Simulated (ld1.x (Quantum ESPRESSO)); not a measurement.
# Mercury: generating and testing a TM semilocal potential

Task: generate the file, and judge it by its errors in other configurations, its logarithmic derivatives, its ghosts and its cutoff.

Method: ld1.x (Quantum ESPRESSO) 7.5, PBEsol, scalar-relativistic.

## 1. Settings

The settings as typed:

| Item | Value |
| --- | --- |
| element | mercury (Hg, Z = 80) |
| type | norm-conserving Troullier–Martins (semilocal form) |
| frozen core | [Kr] 4d10 4f14 |
| valence charge | 20 |
| reference configuration | 5s2 5p6 5d10 6s2 6p0 |
| partial waves | 5s (bound): rc 1.15 bohr; 5d (bound): rc 1.35 bohr; 5p (bound): rc 1.10 bohr |
| occupied shells without a wave | 6s |
| local potential | the p channel |
| core correction | not asked for |

The nodes and maxima of the atom's own shells, from an earlier all-electron run, set the scale for the radii.

All-electron outer shells of the reference configuration (PBEsol, scalar-relativistic, ld1.x):

```tsv
shell	level (eV)	outermost node (bohr)	outermost maximum (bohr)
4d	-348.59	0.20	0.40
5s	-118.25	0.47	0.82
4f	-95.96	–	0.37
5p	-66.53	0.51	0.93
5d	-9.88	0.55	1.17
6s	-6.87	1.08	2.21
6p	-0.99	1.28	3.26
```

## 2. The generation run

File Hg.in:

```
 &input
   title='Hg', zed=80., rel=1, dft='PBESOL', iswitch=3,
   config='[Xe] 4f14 5d10 6s2 6p0',
   nld=3, rlderiv=1.50, eminld=-11.0, emaxld=5.0, deld=0.04
 /
 &inputp
   pseudotype=1, tm=.true., lloc=1,
   nlcc=.false.,
   file_pseudopw='Hg.pp', file_wfcaegen='ae.wfc', file_wfcncgen='nc.wfc'
 /
3
5S  1  0   2.00   0.00  1.15  1.15  0.0
5D  3  2  10.00   0.00  1.35  1.35  0.0
5P  2  1   6.00   0.00  1.10  1.10  0.0
 &test
   configts(1)='5s2 5p6 5d10 6s2 6p0'
 /
```

Launch:

```
$ ld1.x < Hg.in > Hg.out
```

The output, Hg.out (without the banner and most projector matrices):

```text
     Program LD1 v.7.5
     --------------------------- All-electron run ----------------------------

     Hg
     scalar relativistic calculation

     atomic number is 80.00
     dft =PBESOL   lsd =0 sic =0 latt =0  beta=0.20 tr2=1.0E-14
     Exchange-correlation= PBESOL
                           (   1   4  10   8   0   0   0)
     mesh =1279 r(mesh) =  98.78773 a.u. xmin = -7.00 dx = 0.01250
     1 Ry =  13.60569312 eV, c = 137.03599908

     n l     nl                  e(Ry)          e(Ha)          e(eV)
     1 0     1S 1( 2.00)     -6112.0823     -3056.0411    -83159.1160
     2 0     2S 1( 2.00)     -1083.2697      -541.6348    -14738.6350
     2 1     2P 1( 6.00)      -934.0838      -467.0419    -12708.8578
     3 0     3S 1( 2.00)      -257.0488      -128.5244     -3497.3267
     3 1     3P 1( 6.00)      -213.9582      -106.9791     -2911.0493
     4 0     4S 1( 2.00)       -56.4916       -28.2458      -768.6071
     4 1     4P 1( 6.00)       -42.3662       -21.1831      -576.4209
     3 2     3D 1(10.00)      -168.6479       -84.3239     -2294.5714
     5 0     5S 1( 2.00)        -8.6910        -4.3455      -118.2468
     5 1     5P 1( 6.00)        -4.8900        -2.4450       -66.5325
     4 2     4D 1(10.00)       -25.6211       -12.8105      -348.5925
     4 3     4F 1(14.00)        -7.0528        -3.5264       -95.9583
     5 2     5D 1(10.00)        -0.7261        -0.3631        -9.8792
     6 0     6S 1( 2.00)        -0.5046        -0.2523        -6.8660
     6 1     6P 1( 0.00)        -0.0728        -0.0364        -0.9906

     final scf error:  3.7E-15 reached in  35 iterations

     Etot =  -39234.697966 Ry,  -19617.348983 Ha, -533815.260292 eV

     Ekin =   44053.370571 Ry,   22026.685286 Ha,  599376.641028 eV
     Encl =  -97767.839359 Ry,  -48883.919680 Ha,-1330199.219623 eV
     Eh   =   15209.693376 Ry,    7604.846688 Ha,  206938.420565 eV
     Exc  =    -729.922553 Ry,    -364.961277 Ha,   -9931.102262 eV

     normalization and overlap integrals

     s(1S/1S) =  1.000000  <r> =   0.0166  <r2> =    0.0004  r(max) =   0.0102
     s(2S/2S) =  1.000000  <r> =   0.0699  <r2> =    0.0058  r(max) =   0.0589
     s(2P/2P) =  1.000000  <r> =   0.0633  <r2> =    0.0049  r(max) =   0.0488
     s(3S/3S) =  1.000000  <r> =   0.1807  <r2> =    0.0373  r(max) =   0.1662
     s(3P/3P) =  1.000000  <r> =   0.1822  <r2> =    0.0385  r(max) =   0.1662
     s(4S/4S) =  1.000000  <r> =   0.3993  <r2> =    0.1799  r(max) =   0.3746
     s(4P/4P) =  1.000000  <r> =   0.4256  <r2> =    0.2058  r(max) =   0.3938
     s(3D/3D) =  1.000000  <r> =   0.1651  <r2> =    0.0319  r(max) =   0.1361
     s(5S/5S) =  1.000000  <r> =   0.9010  <r2> =    0.9108  r(max) =   0.8232
     s(5P/5P) =  1.000000  <r> =   1.0394  <r2> =    1.2220  r(max) =   0.9328
     s(4D/4D) =  1.000000  <r> =   0.4490  <r2> =    0.2329  r(max) =   0.4037
     s(4F/4F) =  1.000000  <r> =   0.4826  <r2> =    0.2811  r(max) =   0.3653
     s(5D/5D) =  1.000000  <r> =   1.5000  <r2> =    2.6897  r(max) =   1.1682
     s(6S/6S) =  1.000000  <r> =   2.6813  <r2> =    8.2718  r(max) =   2.2100
     s(6P/6P) =  1.000000  <r> =   4.5556  <r2> =   25.2674  r(max) =   3.2559

     ------------------------ End of All-electron run ------------------------

     --------------------- Generating NC pseudopotential ---------------------

      Generating local pot.: lloc=1, matching radius rcloc =   1.1000

      Wfc   5S  rcut= 1.154  Using Troullier-Martins method

      Wfc   5D  rcut= 1.340  Using Troullier-Martins method

     ------------------- End of pseudopotential generation -------------------

     [... the all-electron block is printed once more ...]


     Computing logarithmic derivative in   1.49070
     Message from routine run_pseudo:
     Warning: convergence not achieved
     Computing logarithmic derivative in   1.49070
     Computing the partial wave expansion
     R is outside the sphere for l=    0 j= 0.00
       no projector for channel:   1
     R is outside the sphere for l=    2 j= 0.00

     ---------------------- Testing the pseudopotential ----------------------

     Hg
     scalar relativistic calculation

     atomic number is 80.00   valence charge is 20.00
     dft =PBESOL   lsd =0 sic =0 latt =0  beta=0.20 tr2=1.0E-14
     mesh =1279 r(mesh) =  98.78773 xmin = -7.00 dx = 0.01250

     n l     nl             e AE (Ry)        e PS (Ry)    De AE-PS (Ry)
     1 0     5S   1( 2.00)       -8.69098       -8.69104        0.00005
     2 1     5P   1( 6.00)       -4.89005       -4.89015        0.00010
     3 2     5D   1(10.00)       -0.72611       -0.72611       -0.00000
     2 0     6S   1( 2.00)       -0.50464       -0.54475        0.04011  !
     3 1     6P   1( 0.00)       -0.07281       -0.07426        0.00145

     eps = 1.9E-12  iter =201

     Etot =  -39234.697966 Ry,  -19617.348983 Ha, -533815.260292 eV
     Etotps =  -309.146526 Ry,    -154.573263 Ha,   -4206.152758 eV

     Ekin =      98.271336 Ry,      49.135668 Ha,    1337.049643 eV
     Encl =    -640.885552 Ry,    -320.442776 Ha,   -8719.692144 eV
     Ehrt =     262.545012 Ry,     131.272506 Ha,    3572.106858 eV
     Ecxc =     -27.364571 Ry,     -13.682285 Ha,    -372.313951 eV
     Epseu=      -1.712751 Ry,      -0.856375 Ha,     -23.303163 eV

     ---------------------- End of pseudopotential test ----------------------
```

Wall time 3.5 s (1 thread, shared host). This counts the later configuration tests of the new file too.

All-electron and pseudo partial waves u(r) = r·R(r), from the program's wave files:

| r (bohr) | 5d AE | 5d PS |
| --- | --- | --- |
| 0.068 | 0.2287 | 0.0009 |
| 0.135 | 0.2420 | 0.0067 |
| 0.202 | -0.0631 | 0.0218 |
| 0.270 | -0.3400 | 0.0503 |
| 0.338 | -0.4390 | 0.0943 |
| 0.405 | -0.3788 | 0.1535 |
| 0.473 | -0.2199 | 0.2287 |
| 0.540 | -0.0220 | 0.3151 |
| 0.608 | 0.1830 | 0.4109 |
| 0.675 | 0.3678 | 0.5084 |
| 0.742 | 0.5252 | 0.6032 |
| 0.810 | 0.6537 | 0.6912 |
| 0.878 | 0.7513 | 0.7664 |
| 0.945 | 0.8201 | 0.8248 |
| 1.013 | 0.8659 | 0.8666 |
| 1.080 | 0.8914 | 0.8913 |
| 1.148 | 0.9012 | 0.9010 |
| 1.215 | 0.8983 | 0.8983 |
| 1.283 | 0.8855 | 0.8855 |
| 1.350 | 0.8657 | 0.8657 |
| 1.418 | 0.8403 | 0.8403 |
| 1.485 | 0.8116 | 0.8116 |
| 1.553 | 0.7799 | 0.7799 |
| 1.620 | 0.7472 | 0.7472 |
| 1.688 | 0.7134 | 0.7134 |
| 1.755 | 0.6799 | 0.6799 |

(Continued in part 2 of 2.)
